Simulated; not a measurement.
**Exchange and kinetic functionals tested on atomic densities: Lu⁺, Ir⁴⁺, Cn, Zn²⁺, Be²⁺, Re⁺**

The task here is to estimate one member of a computed series from the others.

Method: non-relativistic Kohn-Sham, LDA (Slater exchange, Perdew-Wang correlation), spin-polarised, spherical densities, point nucleus; open shells are filled with parallel spins first. Code: a radial shooting solver on a logarithmic mesh, Libxc functionals.

## What is computed

```
species : Lu⁺ ([Xe] 4f14 6s2), Ir⁴⁺ ([Xe] 4f14 5d5), Cn ([Rn] 5f14 6d10 7s2), Zn²⁺ ([Ar] 3d10), Be²⁺ ([He]), Re⁺ ([Xe] 4f14 5d5 6s1)
```

Set-up of the first run:

Input:

```text
Z 71
configuration [Xe] 4f14 6s2
relativity non-relativistic
functional lda,pw
spin polarised
nucleus point
```

Steps of the session up to this table: Lu⁺, [Xe] 4f14 6s2.

One of the session's tables, all rows but one given; the rest of the session is left out.

It belongs to the step «Lu⁺, [Xe] 4f14 6s2». Radial moments (bohr):

```
level     <r>  outermost maximum (interpolated)  90 % within  nodes
   3d       ?                                 ?            ?      ?
   4s  0.5179                             0.482        0.744      3
   4p  0.5271                             0.484        0.767      2
   4d  0.5503                             0.483        0.827      1
   5s   1.275                              1.13         1.84      4
   5p   1.433                              1.24         2.11      3
   4f  0.6907                             0.460         1.18      0
   6s   3.462                              3.06         5.00      5
```

Q: Estimate the row for 3d from the others.

The run gave: <r>: 0.1939; outermost maximum (interpolated): 0.159; 90 % within: 0.300; nodes: 0. In the column «<r>» it is the lowest.

Cost: 6 timed runs behind this took 0.07 to 0.34 s of wall time each (median 0.26 s), on one thread (processor not recorded).
